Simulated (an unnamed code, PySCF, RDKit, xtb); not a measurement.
# GeNHTeF: a search for the lowest isomer

Task: start from the formula GeNHTeF (odd number of electrons), draw up candidate structures, narrow them down in stages, and characterise the one that lies lowest at 298.15 K.

The funnel: GFN2-xTB relaxations, single points with a density functional, relaxations at BLYP-D3(BJ)/def2-SVP, harmonic vibrations, and a last energy at a higher level. All values are calculated.

6 further runs of the same task are left out: 6 set aside as unsound or not needed.

## Step 1: Candidates

A program enumerates the bonding patterns with one Lewis structure each (two rings at most, one unusual centre or charged pair), with their diastereomers. O–O, O–halogen and N–halogen bonds and N–N–N chains are not drawn. That gives 24 candidates.

c042 [N]#[Ge][TeH]F; c051 [NH]=[Ge]([F])[Te]; c147 N=[Te]=[Ge][F]; c205 [F][Ge]1[NH][Te]1; c211 [NH]=[Ge][Te]F; c276 [N]=[Ge]([F])[TeH]; c330 N=[Te](F)#[Ge]; c366 F[Te]1[N]=[GeH]1; c529 [F]/[Ge]=[N]\[TeH]; c552 [F]/[GeH]=[N]/[Te]; c618 N#[Te][GeH][F]; c629 F[TeH][N+]#[Ge-]; c651 [F]/[GeH]=[N]\[Te]; c656 N#[Te](F)=[GeH]; c670 [F]/[Ge]=[N]/[TeH]; c724 F[Te@@H]1[N]=[Ge]1; c728 N#[TeH]=[Ge][F]; c789 [F][Ge@@H]1[N][Te]1; c826 F[Te]1=[Ge][NH]1; c924 [N]=[GeH][Te]F; c929 [F][Ge]1=[N][TeH]1; c936 F[Te][N]=[GeH]; c979 [F]/[Ge]=[NH+]/[Te-]; c983 [F]/[Ge]=[NH+]\[Te-].

Candidates are built by distance geometry, with a force field where one applies, in up to four conformers (letters a to d). 8 starts with atoms placed at random are added, to find patterns that the rules miss.

## Step 2: Search with GFN2-xTB

All 56 starts are relaxed the same way. One of them, c718 (atoms placed at random), in full:

start.xyz reads:

```xyz
5
c718
F      0.073580     1.861920    -0.553150
Ge     0.473090    -0.371730     1.949040
N      0.570410    -1.373460    -0.496990
Te     1.664510     0.867170    -0.679530
H      1.498110    -1.161010     0.122210
```

Run with:

```console
$ xtb start.xyz --gfn 2 --opt --uhf 1
```

The log of the run, shortened:

```text
* xtb version 6.7.1
[...]
          :  # basis functions                  29          :
[...]
          :  # electrons                        23          :
[...]
          :  Hamiltonian                  GFN2-xTB          :
[...]
          :  net charge                          0          :
          :  unpaired electrons                  1          :
[...]
   *** convergence criteria satisfied after 36 iterations ***
[...]
   *** GEOMETRY OPTIMIZATION CONVERGED AFTER 27 ITERATIONS ***
[...]
   *** convergence criteria satisfied after 3 iterations ***
[...]
         ::                     SUMMARY                     ::
         :::::::::::::::::::::::::::::::::::::::::::::::::::::
         :: total energy             -13.204962347787 Eh    ::
         :: gradient norm              0.000302512436 Eh/a0 ::
         :: HOMO-LUMO gap              2.159143501320 eV    ::
         ::.................................................::
         :: SCC energy               -13.241350153763 Eh    ::
         :: -> isotropic ES            0.025661793177 Eh    ::
         :: -> anisotropic ES          0.002787655001 Eh    ::
         :: -> anisotropic XC         -0.002036010389 Eh    ::
         :: -> dispersion             -0.003562723991 Eh    ::
         :: repulsion energy           0.036387805977 Eh    ::
         :: add. restraining           0.000000000000 Eh    ::
         :: total charge               0.000000000000 e     ::
         :::::::::::::::::::::::::::::::::::::::::::::::::::::
[...]
        12        1.0000           -0.3619527              -9.8492 (HOMO)
        13                         -0.2826056              -7.6901 (LUMO)
[...]
     #   Z          covCN         q      C6AA      α(0)
     1   9          0.678    -0.321    12.585     4.188
     2  32          1.758     0.321   248.161    32.926
     3   7          2.479    -0.367    29.524     8.069
     4  52          2.383     0.193   406.305    37.254
     5   1          0.860     0.173     1.253     1.753
[...]
     #   Z sym  total        # sym  WBO       # sym  WBO       # sym  WBO
 ---------------------------------------------------------------------------
     1   9      1.151 --     4      1.014
     2  32      2.484 --     3      1.618     4      0.798
     3   7      3.415 --     2      1.618     5      0.928     4      0.774
     4  52      2.592 --     1      1.014     2      0.798     3      0.774
     5   1      0.970 --     3      0.928
 ---------------------------------------------------------------------------
[...]
molecular dipole:
                 x           y           z       tot (Debye)
 q only:        0.235      -1.536       1.205
   full:        0.345      -2.204       1.534       6.881
molecular quadrupole (traceless):
[...]
          | TOTAL ENERGY              -13.204962347787 Eh   |
          | GRADIENT NORM               0.000302512436 Eh/α |
          | HOMO-LUMO GAP               2.159143501320 eV   |
           -------------------------------------------------
[...]
```

## Step 3: What the search left

56 of the 56 relaxations converged; 29 ended on a minimum already found. 27 distinct structures remain, the lowest 22 here:

| label | start | SMILES after | spin | energy (kcal/mol) | note |
| --- | --- | --- | --- | --- | --- |
| c979b | drawn | [F][Ge][NH][Te] ‡ | doublet | 0.0 |  |
| c979a | drawn | [F][Ge][NH][Te] ‡ | doublet | 0.0 |  |
| c205b | drawn and random | [F][Ge]1[NH][Te]1 | doublet | 0.4 |  |
| c983a | drawn and random | [F][Ge][NH][Te] ‡ | doublet | 3.4 |  |
| c929a | drawn and random | [F][Ge][N][TeH] | doublet | 19.9 | bonds changed |
| c670b | drawn | [F]/[Ge]=[N]/[TeH] | doublet | 20.0 |  |
| c728a | drawn | [F][Ge][N][TeH] | doublet | 20.0 | bonds changed |
| c728b | drawn | [F][Ge][N][TeH] | doublet | 20.0 | bonds changed |
| c707 | random and drawn | [F][Ge][N][TeH] | doublet | 20.0 |  |
| c276b | drawn | [F][Ge][N][TeH] | doublet | 20.9 | bonds changed |
| c529b | drawn | [F]/[Ge]=[N]\[TeH] | doublet | 21.8 |  |
| c147b | drawn | [NH][Te][Ge][F] ‡ | doublet | 22.4 |  |
| c718 | random | [F][Te]1[NH][Ge]1 ‡ | doublet | 25.3 |  |
| c211a | drawn | [NH]=[Ge][Te]F | doublet | 28.8 |  |
| c051a | drawn | [NH]=[Ge]([F])[Te] | doublet | 29.6 |  |
| c826b | drawn | [F][Te]1[NH][Ge]1 ‡ | doublet | 31.5 |  |
| c629a | drawn | [F][TeH][N][Ge] ‡ | doublet | 42.0 |  |
| c366b | drawn | F[Te][N]=[GeH] | doublet | 47.9 | bonds changed |
| c552b | drawn | [F]/[GeH]=[N]/[Te] | doublet | 51.0 |  |
| c724a | drawn | F[Te@@H]1[N]=[Ge]1 | doublet | 51.5 |  |
| c651b | drawn | [F][GeH][N][Te] ‡ | doublet | 51.7 |  |
| c656b | drawn | N#[Te][GeH][F] | doublet | 54.3 | bonds changed |

‡ marks the bonded skeleton alone, with all bonds drawn single: no Lewis structure was assigned that passes a check against the bond lengths.

GFN2-xTB has no spin polarisation, so it can't rank spin states and is rough for open shells.

## Step 4: Screening with a density functional

A choice of the minima (the low ones first, few conformers of a pattern, up to a cap) and the lowest that fell apart get a single point at r2SCAN-D4/def2-SVP on the tight-binding geometry, and one at HF/STO-3G for comparison. Within 25 kcal/mol but not screened, among others: c728b, c707, c276b. The first, c979b:

input.yaml reads:

```yaml
basis:
  gaussian:
    orbitals: def2-SVP
crystal:
  periodic: [false, false, false]
  atoms:
    - {symbol: F, position_ang: [0.149719, 0.903741, 1.306679]}
    - {symbol: Ge, position_ang: [-0.762626, 0.935380, -0.280155]}
    - {symbol: N, position_ang: [-2.343708, 0.467962, 0.499768]}
    - {symbol: Te, position_ang: [-3.963345, 0.310268, -0.685979]}
    - {symbol: H, position_ang: [-2.493904, 0.286863, 1.481304]}
magnetization:
  spin_polarized: true
  initial_magnetization: 1
hamiltonian:
  xc: r2scan
  dispersion: d4
scf:
  lower_state_search: off
```

Run with:

```console
$ dft run input.yaml --threads 2 --pin off --max-ram 4350MiB --events-out events.jsonl --progress --plain --runs-dir runs
```

The log of the run, shortened:

```text
Warning: RAYON_NUM_THREADS=2 ignored (pool sized by the plan → 2); use --threads N
Functional definition: r2SCAN
  name "r2SCAN"
[...]
1049 factors; their error is unknown
[...]
mean field -68025.43549501 eV, -2499.8886451452 hartree, gradient 5.9e-6 eV, S^2 0.753221; 0 other end points of the search recorded, 0 dependent functions left out
reference -68025.43550500 eV, -2499.8886455125 hartree; 37, 36 occupied and 54, 55 virtual orbitals, 1049 factors
Total energy: -68025.46663748 eV, -2499.8897896099 hartree
Checks for a lower state left out: stability, starts, cluster_reference, orbital_swaps, neighbouring_geometries, increment
```

Wall time 2.9 s (2 threads of Arm Neoverse V1, shared host).

Relative energies in kcal/mol, each column from its lowest structure that stays in one piece:

| label | SMILES | spin | GFN2-xTB | HF/STO-3G | r2SCAN-D4/def2-SVP |
| --- | --- | --- | --- | --- | --- |
| c979a | [F][Ge][NH][Te] ‡ | doublet | 0.0 | 3.0 | 0.0 |
| c979b | [F][Ge][NH][Te] ‡ | doublet | 0.0 | 3.2 | 0.0 |
| c983a | [F][Ge][NH][Te] ‡ | doublet | 3.4 | 0.0 | 0.9 |
| c205b | [F][Ge]1[NH][Te]1 | doublet | 0.4 | 13.8 | 2.4 |
| c147b | [NH][Te][Ge][F] ‡ | doublet | 22.4 | 31.1 | 28.5 |
| c929a | [F][Ge][N][TeH] | doublet | 19.9 | 47.8 | 35.3 |
| c529b | [F]/[Ge]=[N]\[TeH] | doublet | 21.8 | 50.2 | 35.6 |
| c670b | [F]/[Ge]=[N]/[TeH] | doublet | 20.0 | 45.4 | 35.7 |
| c728a | [F][Ge][N][TeH] | doublet | 20.0 | 44.2 | 35.8 |

‡ marks the bonded skeleton alone, with all bonds drawn single: no Lewis structure was assigned that passes a check against the bond lengths.

Measured from c979a, GFN2-xTB misplaces c728a by 16 kcal/mol against r2SCAN-D4/def2-SVP, so minima dropped on its energies alone could hide the lowest isomer.

## Step 5: A second chance for lost patterns

Some ordinary bonding patterns rearranged or fell apart under GFN2-xTB. Their starts are relaxed at r2SCAN-D4/def2-SVP instead (label ending in r). The first, c366ar:

input.yaml reads:

```yaml
crystal:
  periodic: [false, false, false]
  atoms:
    - symbol: F
      position_ang: [-0.785127, 1.917819, 0.492939]
    - symbol: Ge
      position_ang: [1.645116, 3.142703, 1.934523]
    - symbol: "N"
      position_ang: [-0.134018, 3.903037, 2.502084]
    - symbol: Te
      position_ang: [-0.214682, 1.851211, 2.414514]
    - symbol: H
      position_ang: [1.988474, 2.647385, 1.750519]
basis:
  gaussian: {orbitals: def2-SVP}
magnetization: {spin_polarized: true, initial_magnetization: 1}
hamiltonian: {xc: r2scan, dispersion: d4}
relax: {f_tol: 0.01}
```

Run with:

```console
$ dft run input.yaml --threads 2 --pin off --max-ram 4350MiB --events-out events.jsonl --progress --plain --runs-dir runs
```

The log of the run, shortened:

```text
Warning: RAYON_NUM_THREADS=2 ignored (pool sized by the plan → 2); use --threads N
[...]
[... 2 set-up lines as earlier in the session ...]
[...]
1049 factors; their error is unknown
[...]
mean field -67980.50273828 eV, -2498.2373967921 hartree, gradient 4.8e-5 eV, S^2 0.783053; 1 other end points of the search recorded, 0 dependent functions left out
[...]
reference -67980.50274785 eV, -2498.2373971438 hartree; 37, 36 occupied and 54, 55 virtual orbitals, 1049 factors
relax step   1: F+E_penalty+E_count = -67980.53612113 eV  Δ(F+E_penalty+E_count) = +0.000e0 eV  max|allowed force component| = 1.552e2 eV/Å  Δτ_max = 0.0000 Å  (61 SCF iters, accepted)
[...]
relax step   5: F+E_penalty+E_count = -68022.12537386 eV  Δ(F+E_penalty+E_count) = -5.398e-1 eV  max|allowed force component| = 6.117e-1 eV/Å  Δτ_max = 0.1944 Å  (47 SCF iters, accepted)
[...]
relax step  16: F+E_penalty+E_count = -68022.17465368 eV  Δ(F+E_penalty+E_count) = -1.736e-4 eV  max|allowed force component| = 4.761e-3 eV/Å  Δτ_max = 0.0028 Å  (44 SCF iters, accepted)
1049 factors; their error is unknown
[...]
mean field -68022.14218246 eV, -2499.7676181416 hartree, gradient 1.3e-5 eV, S^2 0.765088; 2 other end points of the search recorded, 0 dependent functions left out
[...]
reference -68022.14219212 eV, -2499.7676184966 hartree; 37, 36 occupied and 54, 55 virtual orbitals, 1049 factors
Total energy: -68022.17466334 eV, -2499.7688117919 hartree
Atom 0 at    -0.607901     1.635194     0.475837 Å, force     0.000944    -0.002773    -0.002951 eV/Å
Atom 1 at     1.754409     3.373851     2.502993 Å, force    -0.000052     0.000311    -0.002624 eV/Å
Atom 2 at    -0.047704     3.903235     2.566294 Å, force     0.002766    -0.004643     0.001630 eV/Å
Atom 3 at    -0.612995     1.983735     2.411166 Å, force    -0.002538     0.004761     0.001917 eV/Å
Atom 4 at     2.013953     2.566140     1.138289 Å, force    -0.001119     0.002344     0.002029 eV/Å
Dipole moment:     0.118276    -0.283774     0.372322 e Å
```

Wall time 2 min (2 threads of Arm Neoverse V1, shared host).

Energies at r2SCAN-D4/def2-SVP after that relaxation, from the lowest structure of the screen (which was not relaxed at this level):

| label | SMILES | spin | energy (kcal/mol) |
| --- | --- | --- | --- |
| c366ar | [F][Te]1[N][GeH]1 ‡ | doublet | 75.9 |

‡ marks the bonded skeleton alone, with all bonds drawn single: no Lewis structure was assigned that passes a check against the bond lengths.

## Step 6: Refinement at BLYP-D3(BJ)/def2-SVP

4 candidates are relaxed at BLYP-D3(BJ)/def2-SVP (chosen among the lowest in one piece). The first, c979a:

input.yaml reads:

```yaml
crystal:
  periodic: [false, false, false]
  atoms:
    - {symbol: F, position_ang: [0.242082, 0.637037, 1.238544]}
    - {symbol: Ge, position_ang: [-0.693107, 0.866424, -0.319667]}
    - {symbol: N, position_ang: [-2.296551, 0.497564, 0.467515]}
    - {symbol: Te, position_ang: [-3.949692, 0.501337, -0.680499]}
    - {symbol: H, position_ang: [-2.437164, 0.278028, 1.442689]}
basis:
  gaussian: {orbitals: def2-SVP}
relax: {f_tol: 0.003}
hamiltonian: {xc: {name: BLYP}, dispersion: d3bj}
magnetization: {spin_polarized: true, initial_magnetization: 1}
```

Run with:

```console
$ dft run input.yaml --threads 2 --pin off --max-ram 4350MiB --events-out events.jsonl --progress --plain --runs-dir runs
```

The log of the run, shortened:

```text
Warning: RAYON_NUM_THREADS=2 ignored (pool sized by the plan → 2); use --threads N
[...]
Functional definition: BLYP
  name "BLYP"
[...]
1049 factors; their error is unknown
[...]
mean field -68024.54888994 eV, -2499.8560630100 hartree, gradient 6.2e-6 eV, S^2 0.751271; 3 other end points of the search recorded, 0 dependent functions left out
[...]
reference -68024.54917475 eV, -2499.8560734764 hartree; 37, 36 occupied and 54, 55 virtual orbitals, 1049 factors
relax step   1: F+E_penalty+E_count = -68024.86070291 eV  Δ(F+E_penalty+E_count) = +0.000e0 eV  max|allowed force component| = 1.544e0 eV/Å  Δτ_max = 0.0000 Å  (69 SCF iters, accepted)
[...]
relax step   7: F+E_penalty+E_count = -68024.97097745 eV  Δ(F+E_penalty+E_count) = -2.863e-6 eV  max|allowed force component| = 3.590e-3 eV/Å  Δτ_max = 0.0020 Å  (30 SCF iters, accepted)
[...]
relax step   8: F+E_penalty+E_count = -68024.97097993 eV  Δ(F+E_penalty+E_count) = -2.483e-6 eV  max|allowed force component| = 1.278e-4 eV/Å  Δτ_max = 0.0010 Å  (28 SCF iters, accepted)
1049 factors; their error is unknown
[...]
mean field -68024.66320151 eV, -2499.8602638826 hartree, gradient 1.5e-5 eV, S^2 0.751261; 5 other end points of the search recorded, 0 dependent functions left out
[...]
reference -68024.66349093 eV, -2499.8602745186 hartree; 37, 36 occupied and 54, 55 virtual orbitals, 1049 factors
Total energy: -68024.97126936 eV, -2499.8715851672 hartree
Atom 0 at     0.254793     0.649681     1.265513 Å, force     0.000088    -0.000113    -0.000005 eV/Å
Atom 1 at    -0.604034     0.860945    -0.296674 Å, force    -0.000109     0.000112     0.000037 eV/Å
Atom 2 at    -2.310170     0.495718     0.423188 Å, force     0.000113    -0.000075     0.000022 eV/Å
Atom 3 at    -4.059505     0.497988    -0.670004 Å, force    -0.000064    -0.000051    -0.000084 eV/Å
Atom 4 at    -2.415515     0.276057     1.426560 Å, force    -0.000027     0.000128     0.000030 eV/Å
Dipole moment:    -0.144643     0.006538    -0.121913 e Å
```

Run time: 27 s. Hardware: 2 threads of Arm Neoverse V1, shared host.

Energy change by step (eV): 0.0000, -0.0937, -0.1079, -0.1096, -0.1101, -0.1103, -0.1103, -0.1103.

After the run. Bond lengths: F1–Ge2 1.795 Å, Ge2–N3 1.887 Å, N3–Te4 2.063 Å, N3–H5 1.033 Å. Angles: F1–Ge2–N3 94.5°, Ge2–N3–Te4 124.3°, Ge2–N3–H5 120.3°, Te4–N3–H5 115.4°.

## Step 7: Ranking at BLYP-D3(BJ)/def2-SVP

| label | spin | r2SCAN-D4/def2-SVP (kcal/mol) | BLYP-D3(BJ)/def2-SVP, relaxed (kcal/mol) | time | note |
| --- | --- | --- | --- | --- | --- |
| c205b | doublet | 2.4 | 0.0 | 63 s | same minimum as c979a |
| c979a | doublet | 0.0 | 0.0 | 27 s |  |
| c979b | doublet | 0.0 | 0.0 | 28 s | same minimum as c979a |
| c983a | doublet | 0.9 | 1.4 | 30 s |  |

c205b: Bond lengths: F1–Ge2 1.795 Å, Ge2–N3 1.887 Å, N3–Te4 2.063 Å, N3–H5 1.033 Å. Angles: F1–Ge2–N3 94.5°, Ge2–N3–Te4 124.4°, Ge2–N3–H5 120.2°, Te4–N3–H5 115.4°.

c979a: Bond lengths: F1–Ge2 1.795 Å, Ge2–N3 1.887 Å, N3–Te4 2.063 Å, N3–H5 1.033 Å. Angles: F1–Ge2–N3 94.5°, Ge2–N3–Te4 124.3°, Ge2–N3–H5 120.3°, Te4–N3–H5 115.4°.

c979b: Bond lengths: F1–Ge2 1.795 Å, Ge2–N3 1.887 Å, N3–Te4 2.063 Å, N3–H5 1.033 Å. Angles: F1–Ge2–N3 94.5°, Ge2–N3–Te4 124.3°, Ge2–N3–H5 120.3°, Te4–N3–H5 115.4°.

c983a: Bond lengths: F1–Ge2 1.782 Å, Ge2–N3 1.887 Å, N3–Te4 2.073 Å, N3–H5 1.031 Å. Angles: F1–Ge2–N3 97.1°, Ge2–N3–Te4 131.9°, Ge2–N3–H5 116.3°, Te4–N3–H5 111.8°.

## Step 8: Harmonic analysis of the finalists

The lowest few in one piece go on as finalists. Harmonic vibrations at BLYP-D3(BJ)/def2-SVP test each finalist and give the zero-point energy and the thermal terms. The first, c979a:

input.yaml reads:

```yaml
crystal:
  periodic: [false, false, false]
  atoms:
    - {symbol: F, position_ang: [0.254793, 0.649681, 1.265513]}
    - {symbol: Ge, position_ang: [-0.604034, 0.860945, -0.296674]}
    - {symbol: "N", position_ang: [-2.310170, 0.495718, 0.423188]}
    - {symbol: Te, position_ang: [-4.059505, 0.497988, -0.670004]}
    - {symbol: H, position_ang: [-2.415515, 0.276057, 1.426560]}
basis:
  gaussian: {orbitals: def2-SVP}
magnetization: {spin_polarized: true, initial_magnetization: 1}
hamiltonian: {xc: {name: BLYP}, dispersion: d3bj}
scf: {lower_state_search: "off"}
phonons: {}
```

Run with:

```console
$ dft run input.yaml --threads 2 --pin off --max-ram 4350MiB --events-out events.jsonl --progress --plain --runs-dir runs
```

The log of the run, shortened:

```text
Warning: RAYON_NUM_THREADS=2 ignored (pool sized by the plan → 2); use --threads N
[... 2 set-up lines as earlier in the session ...]
[...]
1049 factors; their error is unknown
[...]
mean field -68024.66320885 eV, -2499.8602641525 hartree, gradient 2.3e-6 eV, S^2 0.751261; 0 other end points of the search recorded, 0 dependent functions left out
[...]
reference -68024.66349835 eV, -2499.8602747913 hartree; 37, 36 occupied and 54, 55 virtual orbitals, 1049 factors
[...]
1049 factors; their error is unknown
mean field -68024.66322305 eV, -2499.8602646742 hartree, gradient 1.6e-6 eV, S^2 0.751261; 0 other end points of the search recorded, 0 dependent functions left out
[...]
reference -68024.66351253 eV, -2499.8602753125 hartree; 37, 36 occupied and 54, 55 virtual orbitals, 1049 factors
[...]
1049 factors; their error is unknown
[...]
reference -68024.66336020 eV, -2499.8602697143 hartree; 37, 36 occupied and 54, 55 virtual orbitals, 1049 factors
Total energy: -68024.97127678 eV, -2499.8715854401 hartree
Atom 0 at     0.254793     0.649681     1.265513 Å, force     0.000092    -0.000123     0.000039 eV/Å
Atom 1 at    -0.604034     0.860945    -0.296674 Å, force    -0.000104     0.000125    -0.000013 eV/Å
Atom 2 at    -2.310170     0.495718     0.423188 Å, force     0.000097    -0.000079     0.000039 eV/Å
Atom 3 at    -4.059505     0.497988    -0.670004 Å, force    -0.000072    -0.000054    -0.000082 eV/Å
Atom 4 at    -2.415515     0.276057     1.426560 Å, force    -0.000013     0.000131     0.000017 eV/Å
Dipole moment:    -0.144643     0.006538    -0.121912 e Å
Vibrations: 74.42 88.90 171.66 506.42 513.49 623.90 692.98 1043.96 3388.40 cm⁻¹, zero-point energy 0.440400 eV
Checks for a lower state left out: stability, starts, cluster_reference, orbital_swaps, neighbouring_geometries, increment
```

Wall time 42 s (2 threads of Arm Neoverse V1, shared host).

## Step 9: Zero-point energy and free-energy terms

At 298.15 K and 1 atm, ideal gas, rigid rotor and harmonic oscillator:

| label | SMILES | spin | point group | lowest mode (cm⁻¹) | zero-point (kcal/mol) | G − E (kcal/mol) |
| --- | --- | --- | --- | --- | --- | --- |
| c979a | [F][Ge][NH][Te] ‡ | doublet | Cs | 74 | 10.2 | -10.8 |
| c983a | [F][Ge][NH][Te] ‡ | doublet | Cs | 96 | 10.2 | -10.5 |

‡ marks the bonded skeleton alone, with all bonds drawn single: no Lewis structure was assigned that passes a check against the bond lengths.

## Step 10: Energies at the top level

Single points at CCSD(T)/def2-SVP + MP2/def2-TZVPP - MP2/def2-SVP on the refined geometries decide the order.

c979a, CCSD(T)/def2-SVP:

Edit input.yaml of step 8 so:

```diff
@@ -9,6 +9,11 @@
 basis:
-  gaussian: {orbitals: def2-SVP}
-magnetization: {spin_polarized: true, initial_magnetization: 1}
-hamiltonian: {xc: {name: BLYP}, dispersion: d3bj}
-scf: {lower_state_search: "off"}
-phonons: {}
+  gaussian:
+    orbitals: def2-SVP
+correlation:
+  method: ccsd_t
+  frozen_orbitals: {Te: 4, F: 1, "N": 1, Ge: 9, H: 0}
+scf:
+  omitted_lower_state_checks: [cluster_reference]
+magnetization:
+  spin_polarized: true
+  initial_magnetization: 1
```

Run with:

```console
$ dft run input.yaml --threads 2 --pin off --max-ram 4350MiB --events-out events.jsonl --progress --plain --runs-dir runs
```

The log of the run, shortened:

```text
Warning: RAYON_NUM_THREADS=2 ignored (pool sized by the plan → 2); use --threads N
Functional definition: HF
  name "HF"
[...]
972 factors; integrals over basis functions are off by at most 7.9e-4 eV
[...]
mean field -67932.55793694 eV, -2496.4754578408 hartree, gradient 3.2e-6 eV, S^2 0.760944; 7 other end points of the search recorded, 0 dependent functions left out
15 core orbitals not correlated: weight in the atoms' cores, before any rotation towards them, 1.000 or more for the frozen orbitals, at most 0.000 for the correlated occupied ones
reference -67932.55793694 eV, -2496.4754578408 hartree; 22, 21 occupied and 54, 55 virtual orbitals, 972 factors
second order -18.09102645 eV of doubles, -0.00000000 eV of singles
cycle   1  -17.70974086 eV  change    3.8e-1 eV  update   1.4e-1
[...]
cycle  11  -18.44151016 eV  change    4.5e-5 eV  update   4.5e-5
perturbative correction -0.56656510 eV, -0.0208208832 hartree
Total energy: -67951.56601219 eV, -2497.1739917223 hartree
Checks for a lower state left out: cluster_reference
```

Run time: 33 s. Hardware: 2 threads of Arm Neoverse V1, shared host; peak memory 0.76 GiB.

(Continued in part 2 of 2.)
